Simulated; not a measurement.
**Zr4Si3RuS4: one cell, many SCF starts**

How much does the result for Zr4Si3RuS4 depend on the starting moments? The same cell is run from several starts. The cell (12 atoms) is Zr4Si3RuS4 as a small unrelaxed supercell with one substitutional d or f atom. One Si of COD entry 1538429 is replaced by Ru, with no charge compensation.

Computed with an electronic-structure code (DFT PBE+U, PAW, plane waves, scalar-relativistic; U − J = 1.1 eV on Ru d, unless a step's input says otherwise).

### Step 1. The system as given

It takes space group P1 (No. 1, triclinic). The conventional cell has a = 3.550 Å, b = 7.100 Å, c = 8.070 Å, α = 90.00°, β = 90.00°, γ = 90.00°. Ru (site symmetry 1) is surrounded by 4 Si at 2.47 to 2.56 Å and 4 Zr at 2.77 to 2.87 Å. Around Si (site symmetry 1) lie 4 Si at 2.45 to 2.58 Å and 4 Zr at 2.76 to 2.87 Å. Si (site symmetry 1) has 2 Si at 2.45 to 2.47 Å and 2 Ru at 2.47 to 2.51 Å and 4 Zr at 2.81 to 2.82 Å as nearest neighbours. Si (site symmetry 1) has 2 Ru at 2.48 to 2.56 Å and 2 Si at 2.56 to 2.58 Å and 4 Zr at 2.79 to 2.84 Å as nearest neighbours. S (site symmetry 1) is surrounded by 5 Zr at 2.61 to 2.85 Å. S (site symmetry 1) has 5 Zr at 2.56 to 2.82 Å as nearest neighbours. S (site symmetry 1) is surrounded by 5 Zr at 2.58 to 2.79 Å. S (site symmetry 1) has 5 Zr at 2.61 to 2.79 Å as nearest neighbours. Only part of the 12 independent sites is listed.

As a file:

```xyz
12
Lattice="3.5500 0.0000 0.0000 0.0000 7.1000 0.0000 0.0000 0.0000 8.0700" Properties=species:S:1:pos:R:3 pbc="T T T"
Ru    0.0018    0.0212    0.0191
Si    0.0434    3.4665    0.0360
Si    1.8043    1.7626    8.0645
Si    1.8325    5.3286    0.0227
S     0.0019    1.7528    5.0366
S     3.4655    5.2692    5.0058
S     1.7338    0.0079    3.0853
S     1.7232    3.5899    3.1032
Zr    0.0212    1.7415    2.1841
Zr    0.0431    5.3708    2.1893
Zr    1.8290    7.0823    5.8764
Zr    1.7919    3.5453    5.8878
```

Labels such as Zr12 number the atoms in the order of the input file.

First come: usual moment, plain SCF; no spin polarisation; spin on, no moments given (the program may seed its own), plain SCF. What is tried next depends on their ends.

“Plain SCF” means no search for lower states. 

Moments by site are taken inside atomic spheres; the rest lies between them.

### Step 2. Usual moment, plain SCF

File input.yaml:

```yaml
crystal:
  lattice:
    - [3.55, 0.0, 0.0]
    - [0.0, 7.1, 0.0]
    - [0.0, 0.0, 8.07]
  atoms:
    - { symbol: Ru, position: [0.00051617, 0.00299267, 0.00236626], spin: 2.0 }
    - { symbol: Si, position: [0.01222952, 0.4882383, 0.00446044] }
    - { symbol: Si, position: [0.50824874, 0.24825243, 0.99931261] }
    - { symbol: Si, position: [0.5161837, 0.75051376, 0.00281527] }
    - { symbol: S, position: [0.00052773, 0.24687386, 0.62410851] }
    - { symbol: S, position: [0.97619155, 0.74213609, 0.62029928] }
    - { symbol: S, position: [0.48839334, 0.00111945, 0.38231293] }
    - { symbol: S, position: [0.48542105, 0.50561846, 0.38454095] }
    - { symbol: Zr, position: [0.00597657, 0.24528576, 0.2706466] }
    - { symbol: Zr, position: [0.01214372, 0.75645547, 0.27128627] }
    - { symbol: Zr, position: [0.51520651, 0.99750091, 0.72817686] }
    - { symbol: Zr, position: [0.50474926, 0.49933726, 0.72958776] }
magnetization:
  spin_polarized: true
hamiltonian:
  xc: pbe
  pseudopotentials: { kind: paw }
  hubbard: { sites: [{ species: Ru, l: d, u_eff: 1.1 }] }
basis:
  ecutwfc: 420
kpoints:
  mp_grid: { grid: [4, 2, 2] }
scf:
  occupations: { method: fermi_dirac, width: 0.01 }
  lower_state_search: "off"
output:
  forces: true
  stress: true
```

Started as:

```console
$ dft run input.yaml --threads 4 --pin off --max-ram 9216MiB --backend cpu --events-out ev --progress --plain --runs-dir out
```

Output (excerpt; [...] marks lines left out):

```text
Ru: projections on atomic orbitals take those of the free atom [Ar 3d10] 4s2 4p6 4d7 5s1, of charge +0.00 (hamiltonian.pseudopotentials.projection_atoms); the dataset's partial waves leave at most 8.1e-6 of an orbital's norm unspanned inside its sphere
Si: projections on atomic orbitals take those of the free atom [Ne] 3s2 3p2, of charge +0.00 (hamiltonian.pseudopotentials.projection_atoms); the dataset's partial waves leave at most 6.1e-8 of an orbital's norm unspanned inside its sphere
S: projections on atomic orbitals take those of the free atom [Ne] 3s2 3p4, of charge +0.00 (hamiltonian.pseudopotentials.projection_atoms); the dataset's partial waves leave at most 1.6e-7 of an orbital's norm unspanned inside its sphere
Zr: projections on atomic orbitals take those of the free atom [Ar 3d10] 4s2 4p6 4d2 5s2, of charge +0.00 (hamiltonian.pseudopotentials.projection_atoms); the dataset's partial waves leave at most 4.4e-6 of an orbital's norm unspanned inside its sphere
[...]
Pseudopotentials: kind: paw
Pseudopotential: Ru, paw, valence charge 16, recommended cutoff 420 eV (normal), Ru.paw
Pseudopotential: Si, paw, valence charge 4, recommended cutoff 420 eV (normal), Si.paw
Pseudopotential: S, paw, valence charge 6, recommended cutoff 420 eV (normal), S.paw
Pseudopotential: Zr, paw, valence charge 12, recommended cutoff 420 eV (normal), Zr.paw
Functional definition: PBE
[...]
Crystal: 12 atoms, lattice volume = 203.404 Å³
[...]
WARN: the starting moments were not kept: the SCF closed with an absolute magnetisation of 6.3e-5 μB, where they sum to 2 μB in size (1 site). That is at most 0.1 of that sum. Measured as dr2_m measures the in/out step, that magnetisation stands 1.7e-10 eV from none, at or under the [...]
the last iteration of the SCF fills more bands at one k-point than at another: 49 at σ=↑ k=4 and 51 at σ=↑ k=1; 49 at σ=↓ k=4 and 51 at σ=↓ k=1 (a band counts as filled where it holds over half of its capacity, the bands of one level by their mean; [...]
SCF converged after 20 iterations
Magnetization: -0.0000 μB (50.0000 up, 50.0000 down)
Absolute magnetization: 0.0001 μB (∫|ρ↑−ρ↓|, with the PAW one-centre terms)
Spin contamination: 0.0000 ħ² per cell (⟨S²⟩ above its minimum at these occupations)
[...]
Free energy (F): -28141.967925 eV
[...]
E sigma→0 (E₀):  -28141.967192 eV
Entropy (-TS):   -0.001467 eV (-0.122 meV/atom)
Fermi energy:    13.206380 eV
[...]
--- Forces (eV/Å), atoms counted from 1 ---
  atom   1  Ru     0.45827594    -0.32837000    -0.41024992
  atom   2  Si    -0.13757822     0.52756850    -0.28772040
  atom   3  Si    -0.03760240     0.13597027     0.05699479
  atom   4  Si    -0.24673717    -0.11429398    -0.18948329
  atom   5  S      0.10063533     0.06059616    -0.01654461
  atom   6  S      0.84040034     0.47705532     0.15163911
  atom   7  S      0.46694887    -0.03519659     0.10491884
  atom   8  S      0.47796371    -0.40592459    -0.26153740
[...]
--- Stress (GPa, compression-positive) ---
        2.009506       0.126356      -0.066532
        0.126356       3.928490      -0.151026
       -0.066532      -0.151026       1.891299
  P = ⅓ Tr σ = 2.6098 GPa (26.098 kbar)
Occupation matrices written to <dir>
```

It took 28 s on 4 threads of an Arm CPU, shared host; peak memory 0.84 GiB.

End: non-magnetic, no gap on the k-mesh.

### Step 3. No spin polarisation

input.yaml, as its differences from that of step 2:

```diff
@@ -6,3 +6,3 @@
   atoms:
-    - { symbol: Ru, position: [0.00051617, 0.00299267, 0.00236626], spin: 2.0 }
+    - { symbol: Ru, position: [0.00051617, 0.00299267, 0.00236626] }
     - { symbol: Si, position: [0.01222952, 0.4882383, 0.00446044] }
@@ -18,4 +18,2 @@
     - { symbol: Zr, position: [0.50474926, 0.49933726, 0.72958776] }
-magnetization:
-  spin_polarized: true
 hamiltonian:
```

Started as:

```console
$ dft run input.yaml --threads 4 --pin off --max-ram 9216MiB --backend cpu --events-out ev --progress --plain --runs-dir out
```

Output (excerpt; [...] marks lines left out):

```text
[... 17 lines as in an earlier run ...]
Bands: 62, of which v1, the nominal top of the filled ones, is band 50 counted from 1 (49 counted from 0)
[... 12 lines as in an earlier run ...]
[...]
[... 2 lines as in an earlier run ...]
SCF iter   1: F=—  HF=-28148.260990 eV  |F-HF|=—  |Δ(HF+E_count)|=         —  Δρ=8.99e-2  dr2=4.20e1  ethr=3.10e-3  ⟨swp⟩=6.2  Hψ=2775  notcnv=0  defer=1
[...]
SCF iter  12: F=-28141.967925 eV  HF=-28141.967925 eV  |F-HF|=1.60e-9  |Δ(HF+E_count)|=   6.91e-9  Δρ=2.05e-6  dr2=9.14e-9  ethr=1.00e-10  ⟨swp⟩=4.0  Hψ=2269  notcnv=0
the last iteration of the SCF fills more bands at one k-point than at another: 49 at k=4 and 51 at k=1 (a band counts as filled where it holds over half of its capacity, the bands of one level by their mean; [...]
SCF converged after 12 iterations
Free energy (F): -28141.967925 eV
[...]
E sigma→0 (E₀):  -28141.967192 eV
Entropy (-TS):   -0.001467 eV (-0.122 meV/atom)
Fermi energy:    13.206378 eV
[... 36 lines left out: energy terms, forces, stress ...]
Occupation matrices written to <dir>
```

It took 9.1 s on 4 threads of an Arm CPU, shared host; peak memory 0.75 GiB.

The run ends in the same state as step 2 (non-magnetic); it took 12 iterations.

### Step 4. Spin on, no moments given (the program may seed its own), plain SCF

input.yaml, as its differences from that of step 3:

```diff
@@ -32 +32,3 @@
   stress: true
+magnetization:
+  spin_polarized: true
```

Started as:

```console
$ dft run input.yaml --threads 4 --pin off --max-ram 9216MiB --backend cpu --events-out ev --progress --plain --runs-dir out
```

Output (excerpt; [...] marks lines left out):

```text
[... 4 lines as in an earlier run ...]
band count auto-derived: 68 (N_el = 100.0; filled up to band 50; 62 by the electrons, moments and atoms)
[... 13 lines as in an earlier run ...]
Bands: 68, of which v1, the nominal top of the filled ones, is band 50 counted from 1 (49 counted from 0)
[... 12 lines as in an earlier run ...]
[...]
[... 2 lines as in an earlier run ...]
SCF iter   1: F=—  HF=-28148.904246 eV  |F-HF|=—  |Δ(HF+E_count)|=         —  Δρ=4.40e-2 (↑4.40e-2 ↓4.40e-2)  dr2=4.52e1  dr2_m=0.00e0  M=0.000 μB ∫|m|=0.000 μB  β_m=0.30  ethr=3.10e-3  ⟨swp⟩=5.8  Hψ=3191  notcnv=0  defer=6
[...]
[... 1 line as in an earlier run ...]
[...]
spin=Collinear: Resta preconditioning applied to the charge; magnetization (m = ρ↑ − ρ↓) channel mixes plain (no charge-response kernel on spin).
[...]
SCF iter  17: F=-28141.967925 eV  HF=-28141.967925 eV  |F-HF|=2.35e-9  |Δ(HF+E_count)|=   3.18e-8  Δρ=1.18e-6 (↑1.18e-6 ↓1.18e-6)  dr2=1.42e-8  dr2_m=0.00e0  M=0.000 μB ∫|m|=0.000 μB  ethr=1.00e-10  ⟨swp⟩=3.2  Hψ=2069  notcnv=0
[... 1 line as in an earlier run ...]
[...]
SCF converged after 17 iterations
Magnetization: 0.0000 μB (50.0000 up, 50.0000 down)
Absolute magnetization: 0.0000 μB (∫|ρ↑−ρ↓|)
Spin contamination: 0.0000 ħ² per cell (⟨S²⟩ above its minimum at these occupations)
[...]
Free energy (F): -28141.967925 eV
[...]
E sigma→0 (E₀):  -28141.967192 eV
Entropy (-TS):   -0.001467 eV (-0.122 meV/atom)
Fermi energy:    13.206374 eV
[... 36 lines left out: energy terms, forces, stress ...]
Occupation matrices written to <dir>
```

Run time: 16 s. Hardware: 4 threads of an Arm CPU, shared host; peak memory 0.83 GiB.

Nothing new: the 17 iterations lead to the state found in step 2 (non-magnetic).

### Step 5. Usual moment scaled by 1.5, plain SCF

input.yaml, as its differences from that of step 4:

```diff
@@ -6,3 +6,3 @@
   atoms:
-    - { symbol: Ru, position: [0.00051617, 0.00299267, 0.00236626] }
+    - { symbol: Ru, position: [0.00051617, 0.00299267, 0.00236626], spin: 3.0 }
     - { symbol: Si, position: [0.01222952, 0.4882383, 0.00446044] }
@@ -18,2 +18,4 @@
     - { symbol: Zr, position: [0.50474926, 0.49933726, 0.72958776] }
+magnetization:
+  spin_polarized: true
 hamiltonian:
@@ -32,3 +34 @@
   stress: true
-magnetization:
-  spin_polarized: true
```

Started as:

```console
$ dft run input.yaml --threads 4 --pin off --max-ram 9216MiB --backend cpu --events-out ev --progress --plain --runs-dir out
```

Output (excerpt; [...] marks lines left out):

```text
[... 17 lines as in an earlier run ...]
Bands: 64, of which v1, the nominal top of the filled ones, is band 50 counted from 1 (49 counted from 0)
[... 14 lines as in an earlier run ...]
Starting moments: Σ|m| = 3 μB on 1 of 12 sites
[... 2 lines as in an earlier run ...]
SCF iter   1: F=—  HF=-28147.590051 eV  |F-HF|=—  |Δ(HF+E_count)|=         —  Δρ=4.24e-2 (↑4.24e-2 ↓3.27e-2)  dr2=4.28e1  dr2_m=7.99e-1  M=1.235 μB ∫|m|=1.730 μB  β_m=0.30  ethr=3.10e-3  ⟨swp⟩=6.0  Hψ=5895  notcnv=0  defer=3
[...]
[... 1 line as in an earlier run ...]
[...]
spin-set hold released at iteration 5 (the charge has settled, or the pull on large starting moments outlasts its swing): the magnetisation degrees of freedom join the quasi-Newton model from the next iteration; the mixer history was flushed
[...]
SCF iter  21: F=-28141.967925 eV  HF=-28141.967925 eV  |F-HF|=3.97e-10  |Δ(HF+E_count)|=   1.57e-9  Δρ=3.05e-7 (↑3.05e-7 ↓1.93e-7)  dr2=5.71e-10  dr2_m=9.10e-11  M=-0.000 μB ∫|m|=0.000 μB  ethr=5.14e-12  ⟨swp⟩=1.0  Hψ=3972  notcnv=0
WARN: the starting moments were not kept: the SCF closed with an absolute magnetisation of 6.8e-5 μB, where they sum to 3 μB in size (1 site). That is at most 0.1 of that sum. Measured as dr2_m measures the in/out step, that magnetisation stands 2.8e-10 eV from none, at or under the [...]
[... 1 line as in an earlier run ...]
[...]
SCF converged after 21 iterations
Magnetization: -0.0000 μB (50.0000 up, 50.0000 down)
Absolute magnetization: 0.0001 μB (∫|ρ↑−ρ↓|, with the PAW one-centre terms)
Spin contamination: 0.0000 ħ² per cell (⟨S²⟩ above its minimum at these occupations)
[...]
Free energy (F): -28141.967925 eV
[...]
E sigma→0 (E₀):  -28141.967192 eV
Entropy (-TS):   -0.001467 eV (-0.122 meV/atom)
Fermi energy:    13.206379 eV
[... 36 lines left out: energy terms, forces, stress ...]
Occupation matrices written to <dir>
```

Run time: 29 s. Hardware: 4 threads of an Arm CPU, shared host; peak memory 0.83 GiB.

Nothing new: the 21 iterations lead to the state found in step 2 (non-magnetic).

### Step 6. The runs side by side

```csv
step,iterations,state,moments of Ru1 (μB),total (μB),gap (eV),pressure (GPa),above lowest (meV/atom)
2,20,1,0.00,0.00,none,2.6,0.0
3,12,1,0.00,0.00,none,2.6,0.0
4,17,1,0.00,0.00,none,2.6,0.0
5,21,1,0.00,0.00,none,2.6,0.0
```

States are numbered from the lowest. Starts by step: 2 usual moment, plain SCF; 3 no spin polarisation; 4 spin on, no moments given (the program may seed its own), plain SCF; 5 usual moment scaled by 1.5, plain SCF.

The 4 runs of this session took 82 s in all, from 9.1 s to 29 s each.

Decimal logarithm of the largest residual (eV) by iteration, counted through all cycles of a run:

```
iteration  step 2  step 3  step 4  step 5
        1     1.7     1.6     1.7     1.6
        2     1.4     1.4     1.4     1.1
        3     0.7     0.4     0.8     0.1
        4    -0.1    -0.6     0.5    -0.1
        5    -0.9    -1.3    -0.1    -0.2
        6    -1.1    -2.3     0.0    -0.5
        8    -1.4    -3.9    -1.0    -0.8
       10    -1.7    -6.0    -1.8    -2.1
       12    -2.7    -8.0    -3.5    -2.9
       14    -4.3       -    -4.6    -4.0
       16    -6.6       -    -6.9    -5.2
       17    -7.2       -    -7.8    -7.0
       19    -8.9       -       -    -7.6
       21       -       -       -    -9.2
```

### Step 7. Results

| quantity | value |
| --- | --- |
| distinct states | 1 from 4 converged runs |
| lowest state | non-magnetic |
| total moment | 0.00 μB per cell |
| gap on the k-mesh | none |
| pressure | 2.6 GPa |
| largest force | 1.313 eV/Å |

In words: 4 runs converged, all to one state. Spin polarisation gains nothing here: every starting moment dies out. These are lowest states among those tried, not proven ground states.
